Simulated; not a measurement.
# MnO (R-3m): seeking the equilibrium cell, part 2 of 3

Where does the pressure of MnO (R-3m) vanish?

DFT r²SCAN, scalar-relativistic, plane waves, PAW. Earlier steps stand in the parts before.

## (3) Another level, run 2

Input file input.yaml:

```yaml
crystal:
  lattice:
    - [1.5754801732, 0.9096039038, 2.5718182137]
    - [-1.5754801732, 0.9096039038, 2.5718182137]
    - [0.0, -1.8192078025, 2.5718182155]
  atoms:
    - { symbol: Mn, position: [1.0, 0.0, 0.0], spin: 5.0 }
    - { symbol: O, position: [0.5, 0.5, 0.5] }
basis:
  ecutwfc: 500
  ecutrho_ratio: 4
kpoints:
  mp_grid: { grid: [14, 14, 14] }
hamiltonian:
  xc: r2scan
scf:
  occupations: { method: gaussian, width: 0.05 }
output:
  forces: true
  stress: true
  eigenvalues: true
  populations: true
magnetization:
  spin_polarized: true
relax:
  f_tol: 0.02
  max_steps: 40
  cell: { stress_tol: 0.2, fix: [volume] }
```

On the command line:

```bash
$ dft run input.yaml --threads 2 --pin off --max-ram 5120MiB --backend cpu --events-out ev --progress --plain --runs-dir out
```

Log:

```text
Warning: RAYON_NUM_THREADS=2 ignored (pool sized by the plan → 2); use --threads N
Engine: dft, x86_64-unknown-linux-gnu
Pseudopotentials: kind: paw
Pseudopotential: Mn, paw, valence charge 15, recommended cutoff 500 eV (meta_gga), Mn.paw
Pseudopotential: O, paw, valence charge 6, recommended cutoff 500 eV (meta_gga), O.paw
Functional definition: r2SCAN
  parameter k0 = 0.174
  parameter k1 = 0.065
  parameter a1 = 4.9479
  exchange = r2scan_x(k0 = k0, k1 = k1, a1 = a1)
  correlation = r2scan_c
Crystal: 2 atoms, lattice volume = 22.113 Å³
Basis set: ecut = 500 eV, 537 PW (Γ), exchange–correlation on 96×96×96 points (64 copies of the dense FFT grid, shifted against one another)
Bands: 17, of which v1, the nominal top of the filled ones, is band 11 counted from 1 (10 counted from 0)
Symmetry: 12 space group operations
Space group: R-3m (ITA 166), of the structure as read, at distance tolerance 2.8e-5 Å
Magnetic group: BNS 166.97 (UNI 1327), of the structure as read, at distance tolerance 2.8e-5 Å
k-points: 288 of 2744
Non-local potential: Mn, projectors of the file, l = 0: 3, l = 1: 2, l = 2: 3, l = 3: 1
Non-local potential: O, projectors of the file, l = 0: 2, l = 1: 2, l = 2: 1
PAW form: soft (Blöchl's): semilocal exchange-correlation on the pseudo side does not see the compensation charge
PAW frozen core: Mn, regenerated for the run's functional (the file was generated under x = pbe(κ = 0.804, μ = 0.2195149727645171), c = pbe(β = 0.06672455060314922))
PAW frozen core: O, regenerated for the run's functional (the file was generated under x = pbe(κ = 0.804, μ = 0.2195149727645171), c = pbe(β = 0.06672455060314922))
PAW one-centre angular grid: Mn, 590 points (default); XC on 160 Gauss nodes
PAW one-centre angular grid: O, 302 points (default); XC on 160 Gauss nodes
Initial density: superposition of atomic densities (chi_scale 0.1, normalization cell, long waves kept (reshape's long-wave potential 0.00 eV rms))
Starting moments: Σ|m| = 5 μB on 1 of 2 sites
Initial wavefunctions: pseudopotential atomic-orbital guess
Functional: x = r2scan, c = r2scan; τ floored in thin density (d = 2e-4 eV/Å³)
SCF iter   1: F=—  HF=-4473.956307 eV  |F-HF|=—  |Δ(HF+E_count)|=         —  Δρ=9.85e-2 (↑9.85e-2 ↓6.80e-2)  dr2=4.14e0  dr2_τ=1.18e-2  dr2_m=1.94e-1  M=4.994 μB ∫|m|=4.994 μB  β_m=1.00  ethr=3.10e-3  ⟨swp⟩=3.8  Hψ=40300  notcnv=0
Mixer restart at iter 1: flushing history
preconditioner: auto → none  [metal: Δε(μ)=0.015 eV  Ē_g=14.164 eV  σ=0.050 eV  W_gap=0.17  n_scr=8 (ndim 8)  ℏωp=28.5 eV  f_vac=0.000  D(μ)=0.14/eV (n_scr^D=0)  sad-step TF]
SCF iter   2: F=—  HF=-4473.582386 eV  |F-HF|=—  |Δ(HF+E_count)|=   3.74e-1  Δρ=4.98e-2 (↑3.90e-2 ↓4.98e-2)  dr2=1.44e0  dr2_τ=2.69e-2  dr2_m=1.06e-2  M=5.000 μB ∫|m|=5.000 μB  β_m=1.00  ethr=3.10e-3  ⟨swp⟩=2.4  Hψ=21980  notcnv=0  defer=998  κ⁻¹=1.0e0(r=1)
SCF iter   3: F=—  HF=-4473.580661 eV  |F-HF|=—  |Δ(HF+E_count)|=   1.73e-3  Δρ=1.52e-2 (↑1.29e-2 ↓1.52e-2)  dr2=1.02e-1  dr2_τ=2.44e-3  dr2_m=1.04e-2  M=5.000 μB ∫|m|=5.000 μB  β_m=1.00  ethr=3.10e-3  ⟨swp⟩=2.5  Hψ=21327  notcnv=0  defer=998  κ⁻¹=8.0e-2(r=2)
SCF iter   4: F=—  HF=-4473.534556 eV  |F-HF|=—  |Δ(HF+E_count)|=         —  Δρ=9.48e-3 (↑7.76e-3 ↓9.48e-3)  dr2=4.42e-2  dr2_τ=1.36e-3  dr2_m=2.85e-4  M=4.999 μB ∫|m|=4.999 μB  β_m=1.00  ethr=4.85e-4  ⟨swp⟩=2.7  Hψ=19541  notcnv=0  defer=998
Mixer restart at iter 4: flushing history
SCF iter   5: F=—  HF=-4473.543284 eV  |F-HF|=—  |Δ(HF+E_count)|=   8.73e-3  Δρ=4.76e-3 (↑4.67e-3 ↓4.76e-3)  dr2=8.51e-3  dr2_τ=3.61e-4  dr2_m=5.22e-6  M=5.000 μB ∫|m|=5.000 μB  β_m=1.00  ethr=2.10e-4  ⟨swp⟩=2.3  Hψ=14404  notcnv=0  defer=998  κ⁻¹=1.0e0(r=1)
SCF iter   6: F=—  HF=-4473.571143 eV  |F-HF|=—  |Δ(HF+E_count)|=   2.79e-2  Δρ=3.57e-3 (↑3.14e-3 ↓3.57e-3)  dr2=5.06e-3  dr2_τ=1.25e-4  dr2_m=3.31e-5  M=5.000 μB ∫|m|=5.000 μB  β_m=1.00  ethr=4.05e-5  ⟨swp⟩=2.0  Hψ=14297  notcnv=0  defer=997  κ⁻¹=2.6e-2(r=2)
SCF iter   7: F=—  HF=-4473.604391 eV  |F-HF|=—  |Δ(HF+E_count)|=   3.32e-2  Δρ=1.40e-3 (↑1.31e-3 ↓1.40e-3)  dr2=1.19e-3  dr2_τ=1.56e-5  dr2_m=3.03e-6  M=5.000 μB ∫|m|=5.000 μB  β_m=1.00  ethr=2.41e-5  ⟨swp⟩=2.2  Hψ=16909  notcnv=0  defer=997  κ⁻¹=9.4e-3(r=3)
SCF iter   8: F=—  HF=-4473.613390 eV  |F-HF|=—  |Δ(HF+E_count)|=   9.00e-3  Δρ=6.16e-4 (↑6.16e-4 ↓6.13e-4)  dr2=2.16e-4  dr2_τ=3.73e-6  dr2_m=5.77e-7  M=5.000 μB ∫|m|=5.000 μB  β_m=1.00  ethr=5.65e-6  ⟨swp⟩=2.0  Hψ=19638  notcnv=0  defer=997  κ⁻¹=1.1e-3(r=4)
[... 3 lines left out ...]
SCF iter  12: F=—  HF=-4473.614027 eV  |F-HF|=—  |Δ(HF+E_count)|=   1.14e-6  Δρ=1.42e-5 (↑1.42e-5 ↓1.11e-5)  dr2=6.65e-8  dr2_τ=2.42e-9  dr2_m=1.26e-9  M=5.000 μB ∫|m|=5.000 μB  β_m=1.00  ethr=1.08e-9  ⟨swp⟩=2.2  Hψ=13778  notcnv=0  defer=997  κ⁻¹=1.3e-7(r=8)
SCF iter  13: F=—  HF=-4473.614028 eV  |F-HF|=—  |Δ(HF+E_count)|=   8.38e-7  Δρ=1.14e-6 (↑1.03e-6 ↓1.14e-6)  dr2=7.49e-11  dr2_τ=2.15e-11  dr2_m=1.81e-10  M=5.000 μB ∫|m|=5.000 μB  β_m=1.00  ethr=3.17e-10  ⟨swp⟩=2.0  Hψ=15841  notcnv=0  defer=997  κ⁻¹=1.6e-7(r=8)
SCF iter  14: F=-4473.614028 eV  HF=-4473.614028 eV  |F-HF|=7.31e-10  |Δ(HF+E_count)|=  9.59e-10  Δρ=3.03e-6 (↑1.31e-6 ↓3.03e-6)  dr2=4.12e-9  dr2_τ=8.24e-11  dr2_m=1.63e-10  M=5.000 μB ∫|m|=5.000 μB  ethr=1.00e-12  ⟨swp⟩=3.3  Hψ=37744  notcnv=0
SCF 1 converged in 14 iterations: F = -4473.614028 eV  dr2 = 4.12e-9
relax step   1: F+E_penalty+E_count = -4473.61402776 eV  Δ(F+E_penalty+E_count) = +0.000e0 eV  max|allowed force component| = 3.155e-30 eV/Å  Δτ_max = 0.0000 Å  P = -0.574 GPa  Ω = 22.113 Å³  fix = [volume]  reactions: volume -0.574 GPa  (14 SCF iters, dr2 threshold 1.00e-7 eV, accepted)
Initial density: handed on by an earlier stage of this run
Starting moments: Σ|m| = 5 μB on 1 of 2 sites; this step starts from the density that it was given
Initial wavefunctions: pseudopotential atomic-orbital guess (no wavefunctions were taken with the density)
iter 1 solved again at ethr=3.52e-10 eV; its pass at ethr=3.10e-3 eV (dr2=7.38e-8 eV) is discarded
SCF iter   1: F=—  HF=-4473.614028 eV  |F-HF|=—  |Δ(HF+E_count)|=         —  Δρ=2.14e-6 (↑2.14e-6 ↓8.80e-7)  dr2=5.06e-10  dr2_τ=3.41e-11  dr2_m=2.24e-10  M=5.000 μB ∫|m|=5.000 μB  β_m=1.00  ethr=3.52e-10  ⟨swp⟩=4.0  Hψ=71252  notcnv=0
preconditioner: auto → none  [insulator: Δε(μ)=0.221 eV  Ē_g=14.462 eV  σ=0.050 eV  W_gap=0.94  n_scr=8 (ndim 8)  ℏωp=28.5 eV  f_vac=0.000  D(μ)=0.02/eV (n_scr^D=0)  ε∞_Penn≈4.9]
SCF iter   2: F=—  HF=-4473.614028 eV  |F-HF|=—  |Δ(HF+E_count)|=   7.57e-9  Δρ=2.83e-6 (↑2.83e-6 ↓1.08e-6)  dr2=1.35e-9  dr2_τ=4.97e-11  dr2_m=4.37e-10  M=5.000 μB ∫|m|=5.000 μB  β_m=1.00  ethr=2.41e-12  ⟨swp⟩=2.7  Hψ=16727  notcnv=0  κ⁻¹=1.0e0(r=1)
SCF iter   3: F=—  HF=-4473.614028 eV  |F-HF|=—  |Δ(HF+E_count)|=  3.88e-10  Δρ=1.96e-6 (↑1.96e-6 ↓9.85e-7)  dr2=9.16e-10  dr2_τ=1.95e-11  dr2_m=1.64e-10  M=5.000 μB ∫|m|=5.000 μB  β_m=1.00  ethr=2.41e-12  ⟨swp⟩=1.0  Hψ=9792  notcnv=0  κ⁻¹=4.1e-3(r=2)
SCF iter   4: F=—  HF=-4473.614028 eV  |F-HF|=—  |Δ(HF+E_count)|=  2.78e-10  Δρ=1.70e-6 (↑1.70e-6 ↓8.90e-7)  dr2=7.30e-10  dr2_τ=1.45e-11  dr2_m=1.19e-10  M=5.000 μB ∫|m|=5.000 μB  β_m=1.00  ethr=2.41e-12  ⟨swp⟩=1.0  Hψ=9792  notcnv=0  κ⁻¹=2.4e-4(r=3)
SCF iter   5: F=—  HF=-4473.614028 eV  |F-HF|=—  |Δ(HF+E_count)|=   1.92e-9  Δρ=2.04e-7 (↑2.04e-7 ↓1.45e-7)  dr2=1.41e-11  dr2_τ=5.06e-13  dr2_m=2.13e-12  M=5.000 μB ∫|m|=5.000 μB  β_m=1.00  ethr=2.41e-12  ⟨swp⟩=2.0  Hψ=15531  notcnv=0  κ⁻¹=4.5e-6(r=4)
SCF iter   6: F=-4473.614028 eV  HF=-4473.614028 eV  |F-HF|=4.55e-12  |Δ(HF+E_count)|=  6.18e-11  Δρ=3.16e-7 (↑1.75e-7 ↓3.16e-7)  dr2=4.17e-11  dr2_τ=1.07e-12  dr2_m=1.26e-12  M=5.000 μB ∫|m|=5.000 μB  ethr=1.00e-12  ⟨swp⟩=2.3  Hψ=29467  notcnv=0
SCF 2 converged in 6 iterations: F = -4473.614028 eV  dr2 = 4.17e-11
relax step   2: F+E_penalty+E_count = -4473.61402776 eV  Δ(F+E_penalty+E_count) = -2.226e-9 eV  max|allowed force component| = 4.944e-29 eV/Å  Δτ_max = 0.0000 Å  P = -0.573 GPa  Ω = 22.113 Å³  fix = [volume]  reactions: volume -0.573 GPa  stress off target by 3.84e-2 GPa on what of the cell is left free  SCF on the basis re-selected at this cell (its energy is not comparable with the rows above)  (6 SCF iters)
basis re-selected at this cell: Δ(F+E_penalty+E_count) = -2.226e-9 eV, ΔP = +0.000 GPa vs the last step (what re-selecting the basis moved, of the pressure what is left beyond the Pulay correction that the steps carried, after the strain that the cell walked since its last selection, with what the two solves' SCF thresholds leave and, on support functions, any second-order correction that the steps lacked; it is no measure of the basis error at this ecutwfc). This SCF's stress stands 3.84e-2 GPa from its target on what of the cell is left free (relax.cell.stress_tol is 2.00e-1 GPa) and its largest allowed force component is 4.94e-29 eV/Å (relax.f_tol is 2.00e-2 eV/Å): within both
SCF converged after 6 iterations
Stability not checked: this state was not tested for a lower state beside it, because the mixer in use, unlike msr1, does not test its closes by its own steps (another_mixer; see scf.mixing.algorithm and scf.lower_state_search)
Magnetization: 5.0000 μB (13.0000 up, 8.0000 down)
Absolute magnetization: 5.0000 μB (∫|ρ↑−ρ↓|, with the PAW one-centre terms)
Spin contamination: 0.0045 ħ² per cell (⟨S²⟩ above its minimum at these occupations)
Per-site moments (μB) at R_I (Å): [(4.270170020950251, 0.9189662433825737), (0.2574029146725463, 0.9189662433825737)]
Free energy (F): -4473.614028 eV
Harris-Foulkes:  -4473.614028 eV  (|F-HF|=4.55e-12)
Internal energy: -4473.613998 eV  (E = F + TS)
E sigma→0 (E₀):  -4473.614013 eV
Entropy (-TS):   -0.000029 eV (-0.015 meV/atom)
Fermi energy:    13.078391 eV
--- Per-component energies (eV) ---
  E_band       = -271.601350
  E_kinetic    = 475.288456
  E_local      = -2245.991066  (includes V_loc(G=0)·N_el)
  E_nonlocal   = 305.951064
  E_hartree    = 902.761384
  E_xc         = -180.304788
  E_vxc        = -262.748860  (∫ρ·V_xc dr)
  E_paw        = -1480.369030  (= ΣΔE_a)
  E_vpaw       = -367.145074  (= ΣTr[D̂ρ^β])
  E_aug_tail   = 0.000967  (compensation charges beyond the density's cutoff)
  E_vtau       = 17.520518  (kinetic-family band-sum trace: ∫τ·v_τ [+ j·A + Jᵃ·Aᵃ] dr)
  E_ewald      = -2250.636002
  E_core_change = -0.314984  (= ΣΔE_core)
  E_smearing   = -0.000029  (= −TS)
  E_closure    = -0.000000  (closes the sum)
  Σ components = -4473.614028   (vs F -4473.614028, Δ=0.00e0)
--- Forces (eV/Å), atoms counted from 1 ---
  atom   1  Mn     0.00000000     0.00000000    -0.00000000
  atom   2  O      0.00000000     0.00000000     0.00000000
  max |Σ_I F_I| component: 6.94e-29 eV/Å
--- Stress (GPa, compression-positive) ---
       -0.592609      -0.000000      -0.000000
       -0.000000      -0.592609       0.000000
       -0.000000       0.000000      -0.534968
  P = ⅓ Tr σ = -0.5734 GPa (-5.734 kbar)
--- Band table (eV; the first three rows and the last of 576) ---
  k-point 0 ↑: bands = ["-72.0247", "-39.5066", "-39.5064", "-39.5064", "-8.1511", "9.2455", "9.2455", "9.2477", "9.4964", "9.4964", "9.4976", "9.9954", "9.9954", "12.9142", "27.7627", "29.9550", "29.9550"]
  k-point 1 ↑: bands = ["-72.0244", "-39.5094", "-39.5069", "-39.5068", "-8.1097", "8.6815", "8.8344", "8.8362", "9.5739", "9.5746", "9.7355", "10.3901", "10.3905", "13.2902", "27.0729", "29.7935", "29.8010"]
  k-point 2 ↑: bands = ["-72.0236", "-39.5175", "-39.5080", "-39.5078", "-7.9915", "7.7814", "8.2634", "8.2653", "9.6851", "9.6858", "9.9274", "11.0236", "11.0239", "14.1481", "25.6927", "29.1910", "29.1973"]
  k-point 287 ↓: bands = ["-65.5699", "-33.1702", "-33.0952", "-33.0952", "-6.6825", "5.7517", "8.3682", "8.3682", "16.2054", "16.3213", "16.3213", "18.0096", "18.0096", "18.3662", "23.7178", "27.3252", "27.3252"]
--- Relaxed structure (1 steps of the walk, 1 accepted, 1 SCFs on fresh bases) ---
  F+E_penalty+E_count = -4473.61402776 eV   max|allowed force component| = 4.944e-29 eV/Å   (the final SCF, on the basis selected at the relaxed cell)
  cell:  # Å, volume = 22.1135 Å³
    - [1.5754801732000534, 0.9096039037981904, 2.5718182136993706]
    - [-1.5754801732000534, 0.9096039037981904, 2.5718182136993706]
    - [0.0, -1.8192078025017169, 2.571818215501258]
  atoms:
    - { symbol: Mn, position: [1.0, 0.0, -5.551115123125783e-17] }
    - { symbol: O, position: [0.5, 0.5, 0.5] }
--- Löwdin populations: 2 sites ---
  site symbol       q [e]    m [muB]
     0     Mn     13.7583     4.6911
     1      O      7.1236     0.2989
  spilling = 0.005627 (of n_electrons = 21.000000)
```

Run time: 18 s. Hardware: 2 threads of Intel Xeon 6975P-C (Granite Rapids), shared host; peak memory 0.62 GiB.

How the relaxation went:

| step | energy from step 1 (meV/atom) | largest force component (eV/Å) | pressure (GPa) | volume (Å³/atom) |
| --- | --- | --- | --- | --- |
| 1 | 0.0 | 0.000 | -0.57 | 11.057 |
| 2 | 0.0 | 0.000 | -0.57 | 11.057 |

Step 1 is the start. Step 2 repeats the geometry before it on a plane-wave basis chosen anew for the final cell, which leaves the energy as it was. The run keeps the 12 symmetry operations that it found, so it can't reach a distortion that breaks them.

Read off: volume 11.057 Å³/atom, pressure -0.57 GPa, a metal on this mesh, moments in the atoms' spheres Mn 4.27; O 0.26 μB.

[end of part 2 of 3]
